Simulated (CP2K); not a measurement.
**C3H2F4 (SMILES C=C(F)C(F)(F)F): GFN1-xTB**

Aim: the energy change on altering one bond length of C3H2F4 at GFN1-xTB, from 2 runs. 

Program for the calculation: CP2K 2026.2.

4 further runs of the same task are left out: 4 set aside as unsound or not needed. Runs told in other sessions of the task aren't counted.

## (1) The system as given

C3H2F4: 9 atoms, total charge 0, spin state singlet. As SMILES, `C=C(F)C(F)(F)F`. Geometry: relaxed at PBE0-D4/def2-TZVP.

Bond lengths: C1–C2 1.315 Å, C2–F3 1.331 Å, C2–C4 1.505 Å, C4–F5 1.335 Å, C4–F6 1.332 Å, C4–F7 1.335 Å, C1–H8 1.082 Å, C1–H9 1.079 Å. Some angles: C1–C2–F3 123.0°, C1–C2–C4 125.9°, F3–C2–C4 111.1°, C2–C4–F5 110.9°, C2–C4–F6 111.2°, C2–C4–F7 110.9°, F5–C4–F6 108.1°, F5–C4–F7 107.4°, F6–C4–F7 108.1°, C2–C1–H8 120.5°.

## (2) A single-point energy at GFN1-xTB

Contents of molecule.inp:

```
&GLOBAL
  PROJECT_NAME molecule
  RUN_TYPE ENERGY
  PRINT_LEVEL MEDIUM
&END
&FORCE_EVAL
  METHOD QS
  &DFT
    CHARGE 0
    MULTIPLICITY 1
    &QS
      METHOD XTB
      EPS_DEFAULT 1.0E-10
      &XTB
        GFN_TYPE 1
        CHECK_ATOMIC_CHARGES F
      &END
    &END
    # isolated system
    &POISSON
      PERIODIC NONE
      POISSON_SOLVER ANALYTIC
    &END
    # SCF settings
    &SCF
      SCF_GUESS ATOMIC
      EPS_SCF 1.0E-06
      MAX_SCF 80
      ADDED_MOS 4
      &DIAGONALIZATION
        ALGORITHM STANDARD
      &END
      &MIXING
        METHOD BROYDEN_MIXING
        ALPHA 0.2
        NBUFFER 8
      &END
      &SMEAR ON
        METHOD FERMI_DIRAC
        ELECTRONIC_TEMPERATURE [K] 300
      &END
    &END
    &PRINT
      &MOMENTS
        PERIODIC F
        REFERENCE COM
        MAX_MOMENT 1
      &END
      &MO ON
        ENERGIES T
        OCCUPATION_NUMBERS T
        NDIGITS 6
        &EACH
          QS_SCF 0
        &END
        ADD_LAST NUMERIC
      &END
      &HIRSHFELD OFF
      &END
    &END
  &END
  # atoms, cell and kinds
  &SUBSYS
    # box in angstrom
    &CELL
      ABC [angstrom] 14.1 15.7 15.4
      PERIODIC NONE
    &END
    &COORD
      C      0.141300    -0.942200     1.073600
      C     -0.034700    -0.525700    -0.161700
      F     -0.225800    -1.353100    -1.186000
      C     -0.050500     0.909300    -0.615200
      F     -1.218900     1.216800    -1.184200
      F      0.143300     1.739700     0.407600
      F      0.905600     1.134000    -1.519800
      H      0.136100    -1.999400     1.302000
      H      0.292200    -0.225700     1.866800
    &END
    &TOPOLOGY
      &CENTER_COORDINATES
      &END
    &END
  &END
&END
```

Launch:

```console
$ OMP_NUM_THREADS=1 cp2k.psmp -i molecule.inp > molecule.out 2>&1
```

Standard output, cut to the lines that bear on the results:

```text
CP2K| version string:                                       CP2K version 2026.2
[...]
 GLOBAL| Method name                                                        CP2K
[...]
 GLOBAL| Run type                                                         ENERGY
[...]
                             - Atoms:                                          9
[...]
                             - Spherical basis functions:                     32
[...]
 Number of electrons:                                                         42
[...]
     1 NoMix/Diag. 0.20E+00    0.0     1.11566982       -27.6398247052 -2.76E+01
[...]
    41 Broy./Diag. 0.20E+00    0.0     0.00000024       -27.9643411896  1.98E-06
  *** SCF run converged in    41 steps ***
[...]
  Fermi energy:                                                -0.32859057833118
[...]
 TB_DIPOLE| Moment [Debye]          0.32295256      -1.41092554       2.41569040
 TB_DIPOLE| Derivative [a.u.]       0.00000000       0.00000000       0.00000000
[...]
 ENERGY| Total FORCE_EVAL ( QS ) energy [hartree]            -27.964341189633149
[...]
```

It took 0.42 s on 1 thread of Arm Neoverse V1, shared host; peak memory 0.29 GiB.

## (3) The distorted shape at the same level

Contents of qs.inp:

```
&GLOBAL
  PROJECT_NAME qs
  RUN_TYPE ENERGY
  PRINT_LEVEL MEDIUM
&END GLOBAL
&FORCE_EVAL
  METHOD Quickstep
  &DFT
    &QS
      METHOD XTB
      EPS_DEFAULT 1.0E-10
      &XTB
        GFN_TYPE 1
        CHECK_ATOMIC_CHARGES F
      &END XTB
    &END QS
    &POISSON
      PERIODIC NONE
      POISSON_SOLVER ANALYTIC
    &END POISSON
    &SCF
      SCF_GUESS ATOMIC
      EPS_SCF 1.0E-06
      MAX_SCF 80
      ADDED_MOS 4
      &DIAGONALIZATION
        ALGORITHM STANDARD
      &END DIAGONALIZATION
      &MIXING
        METHOD BROYDEN_MIXING
        ALPHA 0.2
        NBUFFER 8
      &END MIXING
      &SMEAR ON
        METHOD FERMI_DIRAC
        ELECTRONIC_TEMPERATURE [K] 300
      &END SMEAR
    &END SCF
    &PRINT
      &MOMENTS
        PERIODIC F
        REFERENCE COM
        MAX_MOMENT 1
      &END MOMENTS
      &MO ON
        ENERGIES T
        OCCUPATION_NUMBERS T
        NDIGITS 6
        &EACH
          QS_SCF 0
        &END EACH
        ADD_LAST NUMERIC
      &END MO
      &HIRSHFELD OFF
      &END HIRSHFELD
    &END PRINT
  &END DFT
  &SUBSYS
    &CELL
      ABC 14.1 16.2 15.5
      PERIODIC NONE
    &END CELL
    &COORD
      C      0.146039    -1.372654     1.209635
      C     -0.029961    -0.956154    -0.025665
      F     -0.221061    -1.783554    -1.049965
      C     -0.050500     0.909300    -0.615200
      F     -1.218900     1.216800    -1.184200
      F      0.143300     1.739700     0.407600
      F      0.905600     1.134000    -1.519800
      H      0.140839    -2.429854     1.438035
      H      0.296939    -0.656154     2.002835
    &END COORD
    &TOPOLOGY
      &CENTER_COORDINATES
      &END CENTER_COORDINATES
    &END TOPOLOGY
  &END SUBSYS
&END FORCE_EVAL
```

Launch:

```console
$ OMP_NUM_THREADS=1 cp2k.psmp -i qs.inp > qs.out 2>&1
```

Standard output, cut to the lines that bear on the results:

```text
CP2K| version string:                                       CP2K version 2026.2
[...]
 GLOBAL| Method name                                                        CP2K
[...]
 GLOBAL| Run type                                                         ENERGY
[...]
                             - Atoms:                                          9
[...]
                             - Spherical basis functions:                     32
[...]
 Number of electrons:                                                         42
[...]
     1 NoMix/Diag. 0.20E+00    0.0     1.18831792       -27.5980167905 -2.76E+01
[...]
    35 Broy./Diag. 0.20E+00    0.0     0.00000074       -27.9137024964  4.24E-09
  *** SCF run converged in    35 steps ***
[...]
  Fermi energy:                                                -0.31905472283070
[...]
 TB_DIPOLE| Moment [Debye]          0.30076435      -1.52534461       2.30119500
 TB_DIPOLE| Derivative [a.u.]       0.00000000       0.00000000       0.00000000
[...]
 ENERGY| Total FORCE_EVAL ( QS ) energy [hartree]            -27.913702496402973
[...]
```

It took 0.4 s on 1 thread of Arm Neoverse V1, shared host; peak memory 0.29 GiB.

## (4) Outcome

Level: GFN1-xTB.

```
                                                         quantity         value
                                        first shape: total energy  -27.96434 Eh
           first shape: dipole moment (from atomic charges alone)        2.82 D
                                         first shape: HOMO energy     -13.37 eV
                                         first shape: LUMO energy      -8.06 eV
                                       first shape: HOMO–LUMO gap       5.30 eV
                                   first shape: dispersion energy  -6.23 kJ/mol
                                    distorted shape: total energy  -27.91370 Eh
       distorted shape: dipole moment (from atomic charges alone)        2.78 D
                                     distorted shape: HOMO energy     -13.17 eV
                                     distorted shape: LUMO energy      -7.80 eV
                                   distorted shape: HOMO–LUMO gap       5.37 eV
                               distorted shape: dispersion energy  -6.07 kJ/mol
energy change with the C2–C4 bond stretched from 1.505 to 1.956 Å      1.378 eV
```

In words: With the C2–C4 bond stretched from 1.505 to 1.956 Å the energy rises by 1.38 eV (32 kcal/mol). The first shape isn't relaxed at this level, so the change isn't measured from a minimum. The dipole (first shape) comes from point charges on the atoms alone, without atomic dipoles, so it is partial. The dipole (distorted shape) comes from point charges on the atoms alone, without atomic dipoles, so it is partial.
